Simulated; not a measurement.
# YSi2 (AlB2 type): from the first guess to the electronic structure, part 2 of 2

Task: find the zero-pressure cell of YSi2 (AlB2 type) and describe its electrons.

DFT PBE, scalar-relativistic, plane waves, PAW.

## Step 3: Full relaxation once more, on the mesh of the new cell

Contents of input.yaml:

```yaml
crystal:
  lattice:
    - [4.1058918885, 0.0, 0.0]
    - [-2.0529459443, 3.5558066806, 0.0]
    - [0.0, 0.0, 3.9553751561]
  atoms:
    - { symbol: "Y", position: [0.0, 0.0, 0.0] }
    - { symbol: Si, position: [0.3333333333, 0.6666666667, 0.5] }
    - { symbol: Si, position: [0.6666666667, 0.3333333333, 0.5] }
basis:
  ecutwfc: 420
  ecutrho_ratio: 4
kpoints:
  mp_grid: { grid: [10, 10, 8] }
hamiltonian:
  xc: pbe
scf:
  occupations: { method: gaussian, width: 0.05 }
output:
  forces: true
  stress: true
  eigenvalues: true
relax:
  f_tol: 0.01
  max_steps: 30
  cell: { stress_tol: 0.04 }
```

Run with:

```console
dft run input.yaml --threads 2 --pin off --max-ram 2662MiB --backend cpu --events-out ev --progress --plain --runs-dir out
```

Log, cut to the lines that bear on the results:

```text
Warning: RAYON_NUM_THREADS=2 ignored (pool sized by the plan → 2); use --threads N
[...]
Pseudopotentials: kind: paw
Pseudopotential: Y, paw, valence charge 11, recommended cutoff 420 eV (normal), Y.paw
Pseudopotential: Si, paw, valence charge 4, recommended cutoff 420 eV (normal), Si.paw
Functional definition: PBE
[...]
Crystal: 3 atoms, lattice volume = 57.748 Å³
Basis set: ecut = 420 eV, 1141 PW (Γ), exchange–correlation on 60×60×54 points (8 copies of the dense FFT grid, shifted against one another)
Bands: 14, of which v1, the nominal top of the filled ones, is band 10 counted from 1 (9 counted from 0)
Symmetry: 24 space group operations
Space group: P6/mmm (ITA 191), of the structure as read, at distance tolerance 3.9e-5 Å
k-points: 70 of 800
[...]
SCF iter   1: F=—  HF=-5121.896847 eV  |F-HF|=—  |Δ(HF+E_count)|=         —  Δρ=1.35e-3  dr2=1.49e-3  ethr=1.77e-3  ⟨swp⟩=5.3  Hψ=5719  notcnv=0
[...]
--- Stress (GPa, compression-positive) ---
        0.000271       0.000000       0.000000
       -0.000000       0.000271       0.000000
        0.000000       0.000000       0.000437
  P = ⅓ Tr σ = 0.0003 GPa (0.003 kbar)
--- Band table (eV; the first three rows and the last of 70) ---
  k-point 0: bands = ["-31.8496", "-11.8465", "-11.8465", "-11.8391", "-1.1642", "7.4353", "7.4353", "8.7642", "9.4680", "9.5146", "11.8757", "11.8757", "13.3843", "13.3843"]
[...]
--- Relaxed structure (1 steps of the walk, 1 accepted, 1 SCFs on fresh bases) ---
  F+E_penalty+E_count = -5121.89605494 eV   max|allowed force component| = 2.529e-16 eV/Å   (the final SCF, on the basis selected at the relaxed cell)
  cell:  # Å, volume = 57.7475 Å³
    - [4.10589188848068, 2.8867617776362517e-11, 0.0]
    - [-2.05294594426534, 3.555806680602298, 0.0]
    - [0.0, 0.0, 3.9553751561]
  atoms:
    - { symbol: Y, position: [0.0, 0.0, 0.0] }
    - { symbol: Si, position: [0.3333333333333333, 0.6666666666666666, 0.49999999999999994] }
    - { symbol: Si, position: [0.6666666666666667, 0.33333333333333337, 0.49999999999999994] }
```

It took 3.7 s on 2 threads of Arm Neoverse V1, shared host; peak memory 0.36 GiB.

Step by step:

| step | energy from step 1 (meV/atom) | largest force component (eV/Å) | pressure (GPa) | volume (Å³/atom) |
| --- | --- | --- | --- | --- |
| 1 | 0.0 | 0.000 | 0.00 | 19.249 |
| 2 | 0.0 | 0.000 | 0.00 | 19.249 |

Step 1 is the start. Step 2 repeats the geometry before it on a plane-wave basis chosen anew for the final cell, which leaves the energy as it was. The run keeps the 24 symmetry operations that it found, so it can't reach a distortion that breaks them.

This gives: volume 19.249 Å³/atom, pressure 0.00 GPa, no gap.

## Step 4: The cell, before and after

The cell before and after:

| cell as typed | before | after | change |
| --- | --- | --- | --- |
| a (Å) | 3.841 | 4.106 | +6.9 % |
| b (Å) | 3.841 | 4.106 | +6.9 % |
| c (Å) | 4.158 | 3.955 | -4.9 % |
| volume (Å³/atom) | 17.706 | 19.249 | +8.7 % |
| shortest distance (Å) | 2.217 | 2.371 | +6.9 % |
| space group | P6/mmm | P6/mmm | same |

## Step 5: Bands and density of states at the final cell

input.yaml: that of step 3 with these lines changed.

```diff
@@ -14,2 +14,8 @@
   mp_grid: { grid: [10, 10, 8] }
+  band_path:
+    path:
+      - [[0.0, 0.0, 0.0], [0.5, 0.0, 0.0], [0.33333333, 0.33333333, 0.0], [0.0, 0.0, 0.0], [0.0, 0.0, 0.5], [0.5, 0.0, 0.5], [0.33333333, 0.33333333, 0.5], [0.0, 0.0, 0.5]]
+      - [[0.5, 0.0, 0.5], [0.5, 0.0, 0.0]]
+      - [[0.33333333, 0.33333333, 0.5], [0.33333333, 0.33333333, 0.0]]
+    npoints: 14
 hamiltonian:
@@ -18,2 +24,3 @@
   occupations: { method: gaussian, width: 0.05 }
+  n_extra_bands: 12
 output:
@@ -22,5 +29,8 @@
   eigenvalues: true
-relax:
-  f_tol: 0.01
-  max_steps: 30
-  cell: { stress_tol: 0.04 }
+  populations: true
+  dos: { projected: true, de: 0.02, nscf_kmesh: { grid: [15, 15, 12] } }
+  bader: true
+  write_density: true
+  write_potential: true
+  elf: true
+  volumetric_format: npy
```

Run with:

```console
dft run input.yaml --threads 2 --pin off --max-ram 2662MiB --backend cpu --events-out ev --progress --plain --runs-dir out
```

Log:

```text
Warning: RAYON_NUM_THREADS=2 ignored (pool sized by the plan → 2); use --threads N
scf.n_extra_bands = 12 over 10 filled bands (N_el = 19.0): the run solves 22 bands
[... 9 set-up lines as earlier in the session ...]
Crystal: 3 atoms, lattice volume = 57.748 Å³
Basis set: ecut = 420 eV, 1141 PW (Γ), exchange–correlation on 60×60×54 points (8 copies of the dense FFT grid, shifted against one another)
Bands: 22, of which v1, the nominal top of the filled ones, is band 10 counted from 1 (9 counted from 0)
[... 2 set-up lines as earlier in the session ...]
k-points: 70 of 800
[... 8 set-up lines as earlier in the session ...]
SCF iter   1: F=—  HF=-5121.896639 eV  |F-HF|=—  |Δ(HF+E_count)|=         —  Δρ=1.34e-3  dr2=1.37e-3  ethr=1.77e-3  ⟨swp⟩=5.1  Hψ=7972  notcnv=0  defer=81
preconditioner: auto → none  [metal: Δε(μ)=0.013 eV  Ē_g=10.721 eV  σ=0.050 eV  W_gap=0.15  n_scr=8 (ndim 8)  ℏωp=16.2 eV  f_vac=0.000  D(μ)=2.31/eV (n_scr^D=20)  sad-step TF]
SCF iter   2: F=—  HF=-5121.896273 eV  |F-HF|=—  |Δ(HF+E_count)|=   3.66e-4  Δρ=9.07e-4  dr2=8.56e-4  ethr=7.20e-6  ⟨swp⟩=2.1  Hψ=2481  notcnv=0  defer=210
SCF iter   3: F=—  HF=-5121.896107 eV  |F-HF|=—  |Δ(HF+E_count)|=   1.66e-4  Δρ=2.62e-4  dr2=6.32e-5  ethr=4.51e-6  ⟨swp⟩=2.0  Hψ=1532  notcnv=0  defer=210
SCF iter   4: F=—  HF=-5121.896056 eV  |F-HF|=—  |Δ(HF+E_count)|=   5.02e-5  Δρ=8.86e-5  dr2=6.23e-6  ethr=3.33e-7  ⟨swp⟩=2.2  Hψ=1736  notcnv=0  defer=210
SCF iter   5: F=—  HF=-5121.896055 eV  |F-HF|=—  |Δ(HF+E_count)|=   1.38e-6  Δρ=1.36e-5  dr2=1.37e-7  ethr=3.28e-8  ⟨swp⟩=2.5  Hψ=1858  notcnv=0  defer=210
SCF iter   6: F=-5121.896055 eV  HF=-5121.896055 eV  |F-HF|=5.46e-10  |Δ(HF+E_count)|=   1.32e-8  Δρ=1.27e-6  dr2=1.06e-9  ethr=5.26e-10  ⟨swp⟩=11.8  Hψ=8807  notcnv=0
SCF 1 converged in 6 iterations: F = -5121.896055 eV  dr2 = 1.06e-9
NSCF: frozen V_eff on 129 k-points
NSCF: frozen V_eff on 189 k-points
SCF converged after 6 iterations
Free energy (F): -5121.896055 eV
Harris-Foulkes:  -5121.896055 eV  (|F-HF|=5.46e-10)
Internal energy: -5121.893236 eV  (E = F + TS)
E sigma→0 (E₀):  -5121.894645 eV
Entropy (-TS):   -0.002819 eV (-0.940 meV/atom)
Fermi energy:    10.808680 eV
--- Per-component energies (eV) ---
  E_band       = -69.383748
  E_kinetic    = 389.085843
  E_local      = -608.108040  (includes V_loc(G=0)·N_el)
  E_nonlocal   = 101.080891
  E_hartree    = 201.129827
  E_xc         = -286.143266
  E_vxc        = -295.900215  (∫ρ·V_xc dr)
  E_paw        = -3850.591181  (= ΣΔE_a)
  E_vpaw       = -57.802250  (= ΣTr[D̂ρ^β])
  E_aug_tail   = 0.000016  (compensation charges beyond the density's cutoff)
  E_ewald      = -1068.347326
  E_smearing   = -0.002819  (= −TS)
  E_closure    = 0.000000  (closes the sum)
  Σ components = -5121.896055   (vs F -5121.896055, Δ=0.00e0)
--- Forces (eV/Å), atoms counted from 1 ---
  atom   1  Y     -0.00000000    -0.00000000     0.00000000
  atom   2  Si    -0.00000000     0.00000000     0.00000000
  atom   3  Si     0.00000000    -0.00000000     0.00000000
  max |Σ_I F_I| component: 3.70e-17 eV/Å
--- Stress (GPa, compression-positive) ---
        0.000289       0.000000       0.000000
        0.000000       0.000289       0.000000
        0.000000       0.000000       0.000393
  P = ⅓ Tr σ = 0.0003 GPa (0.003 kbar)
--- Band table (eV; the first three rows and the last of 70) ---
  k-point 0: bands = ["-31.8496", "-11.8464", "-11.8464", "-11.8391", "-1.1642", "7.4353", "7.4353", "8.7642", "9.4680", "9.5146", "11.8757", "11.8757", "13.3843", "13.3843", "14.5950", "14.5950", "14.8739", "16.1762", "18.3250", "18.3250", "22.4267", "22.4865"]
  k-point 1: bands = ["-31.8485", "-11.8663", "-11.8440", "-11.8440", "-1.0386", "7.5342", "7.5342", "7.6365", "9.5769", "10.5535", "11.2195", "11.2195", "13.9555", "13.9555", "14.3084", "14.3084", "15.5097", "15.6752", "19.0613", "19.0613", "21.8769", "23.1684"]
  k-point 2: bands = ["-31.8459", "-11.9311", "-11.8381", "-11.8381", "-0.7074", "6.2935", "7.8093", "7.8093", "9.8833", "10.4084", "10.4084", "11.8623", "12.8098", "12.8098", "14.6415", "15.9117", "15.9117", "17.1635", "20.2633", "20.4327", "20.4327", "23.8612"]
  k-point 69: bands = ["-31.8333", "-11.9632", "-11.9375", "-11.9112", "1.6316", "2.4070", "5.9999", "7.6323", "7.9845", "12.3399", "12.6863", "13.7177", "14.7287", "14.9819", "15.0812", "15.3711", "16.9689", "17.2205", "21.6524", "21.6784", "22.4452", "23.4952"]
--- Löwdin populations: 3 sites ---
  site symbol       q [e]
     0      Y     10.6204
     1     Si      4.1059
     2     Si      4.1059
  spilling = 0.008826 (of n_electrons = 19.000000)
--- Bader charges: 3 sites ---
  site symbol  charge [e]  shift [e]
     0      Y      1.5383     0.0000
     1     Si     -0.7691     0.0000
     2     Si     -0.7691     0.0000
  estimated error of the sums over rays = 4.7e-4 e
```

It took 14 s on 2 threads of Arm Neoverse V1, shared host; peak memory 0.39 GiB.

This gives: volume 19.249 Å³/atom, pressure 0.00 GPa, no gap.

Band energies at the corners of the path (eV from the Fermi level), the three nearest on each side:

| point | filled | empty |
| --- | --- | --- |
| Γ | -2.04 -1.34 -1.29 | 1.07 1.07 2.58 |
| M | -3.85 -2.58 -2.25 | 1.03 1.64 2.73 |
| K | -6.06 -1.40 -1.40 | 0.97 0.97 1.30 |
| A | -1.11 -1.11 -0.28 | 0.62 0.62 2.43 |
| L | -3.29 -3.21 -0.32 | 3.48 3.55 4.06 |
| H | -4.84 -2.97 -2.97 | 1.39 2.47 2.47 |

Bands that cross the Fermi level on the path (counted from 0), with the number of crossings: 9: 11, 10: 7.

The density of states, summed over windows 1 eV wide (Fermi level at zero):

| from | to | total | Y 4d | Si 3p | Si 3s |
| --- | --- | --- | --- | --- | --- |
| -7 | -6 | 0.39 | 0.05 | 0.18 | 0.15 |
| -6 | -5 | 0.63 | 0.07 | 0.43 | 0.09 |
| -5 | -4 | 1.57 | 0.18 | 1.23 | 0.07 |
| -4 | -3 | 1.38 | 0.19 | 1.10 | 0.02 |
| -3 | -2 | 1.53 | 0.50 | 0.95 | 0.02 |
| -2 | -1 | 1.06 | 0.55 | 0.41 | 0.06 |
| -1 | 0 | 1.21 | 0.41 | 0.44 | 0.25 |
| 0 | 1 | 1.47 | 0.55 | 0.55 | 0.22 |
| 1 | 2 | 1.86 | 0.90 | 0.48 | 0.20 |
| 2 | 3 | 2.34 | 1.22 | 0.42 | 0.17 |
| 3 | 4 | 3.24 | 1.99 | 0.50 | 0.23 |
| 4 | 5 | 2.89 | 1.27 | 0.68 | 0.24 |
| 5 | 6 | 2.06 | 0.58 | 0.62 | 0.13 |

Below -7 eV the file holds 1.9 more states, down to its end at -10 eV.

The projection uses the shells of the potentials' files: it has no valence p orbitals on Y, so such weight is missing from the shares.

Density in a lattice plane of the grid's cell (edges 4.11 and 4.11 Å, at 0.500 of the third edge), which holds Si.

Ten even steps from '0' (0.06 e/Å³) to '9' (0.47 e/Å³):
```
001122456899997653221100
111224568999987643211111
112345678888887643221111
223456776556777643221111
334677642224677643322222
456776410024677654433334
678875200136887665555555
789974211368998777666677
999975434789999887777888
999986667899999876668999
988877778899998743457999
777666677789986311247998
655555556678863100257887
443333445677642001467765
322222334677642224677643
211112234677765567765432
111112234678888887654321
111111234678999986542211
000112235679999865422110
001112345789998754321110
```
Columns run along the first of these edges and rows up along the second, over one cell in 24 and 20 even steps from the bottom left corner. Atoms in the plane (fractional): Si at (0.33, 0.67), Si at (0.67, 0.33).

ELF in the same plane.

Values, 12 rows by 12 columns:
```
0.26 0.32 0.44 0.59 0.70 0.75 0.75 0.70 0.59 0.44 0.32 0.26
0.34 0.44 0.57 0.62 0.54 0.49 0.55 0.63 0.58 0.44 0.35 0.32
0.48 0.59 0.62 0.40 0.29 0.27 0.40 0.63 0.59 0.48 0.44 0.44
0.64 0.70 0.54 0.29 0.58 0.29 0.54 0.70 0.64 0.59 0.58 0.59
0.74 0.75 0.49 0.27 0.29 0.50 0.74 0.75 0.70 0.63 0.63 0.70
0.78 0.75 0.55 0.40 0.54 0.74 0.78 0.74 0.54 0.40 0.55 0.75
0.74 0.70 0.63 0.63 0.70 0.75 0.74 0.50 0.29 0.27 0.49 0.75
0.64 0.59 0.58 0.59 0.64 0.70 0.54 0.29 0.58 0.29 0.54 0.70
0.48 0.44 0.44 0.48 0.59 0.63 0.40 0.27 0.29 0.40 0.62 0.59
0.34 0.32 0.35 0.44 0.58 0.63 0.55 0.49 0.54 0.62 0.57 0.44
0.26 0.26 0.32 0.44 0.59 0.70 0.75 0.75 0.70 0.59 0.44 0.32
0.23 0.26 0.34 0.48 0.64 0.74 0.78 0.74 0.64 0.48 0.34 0.26
```
Columns run along the first of these edges and rows up along the second, over one cell in 12 and 12 even steps from the bottom left corner. Atoms in the plane (fractional): Si at (0.33, 0.67), Si at (0.67, 0.33).

Both are smooth fields of the valence electrons: close to the nuclei they are not physical.

Outside the cores ELF peaks at 0.82 beside Si, off the lines to its neighbours, 1.0 Å from Si; 0.78 on the Si–Si line, 1.0 Å from Si.

ELF in the plane through atom 1 (Y) and two of its nearest Si neighbours, 7.2 Å on a side, that atom in the middle and its first bond to the right.

Ten even steps from '0' (0.08) to '9' (0.85):
```
5899888986468973017999951
3566677862334873039966993
3223357863324763039977982
5211247997556653005999950
6421125789876542100233100
7544333455432111110000123
8788763210001000122345778
8889985100589850014577789
6335886105998995015763236
4342675117973797115762434
6323675105998995016885336
9877754100589850015899888
8775432210001000123678878
3210000111112345543334457
0013320012456789875211246
0599995003566557997421125
2897799303674233687533223
3996699303784332687766653
1599997103798646898889985
```
Atoms in the plane (Å from the middle): Si (3.1, 0.0), Si (0.6, -3.0), Y (2.5, 3.0), Si (-0.6, 3.0), Y (0.0, 0.0), Si (-3.1, 0.0), Y (-2.5, -3.0).

## Step 6: What came out

This closing draws on all 2 parts. Changes of volume or cell count from the first structure of part 1.

| quantity | value |
| --- | --- |
| space group | P6/mmm (No. 191) |
| conventional cell | a = 4.106 Å, b = 4.106 Å, c = 3.955 Å, α = 90.00°, β = 90.00°, γ = 120.00° |
| volume | 19.249 Å³/atom |
| pressure | 0.00 GPa |
| gap | none (metal) |
| states at the Fermi level | about 1.5 (mean within 0.5 eV; 2.3 at the level itself) per eV per cell |
| Bader charges | Y +1.54; Si -0.77 e |
| highest ELF outside the cores | 0.82, about 1.0 Å from Si |

From the first run shown, the volume went from 17.71 to 19.25 Å³/atom (+8.7 %) in 2 runs, where the pressure is zero within 0.01 GPa. Bands cross the Fermi level, so it is a metal at this level; the largest share of the states at the Fermi level is Si 3p (41 % of the projected weight, then Y 4d with 37 %). The Bader partition leaves Y most positive, at +1.54 e.
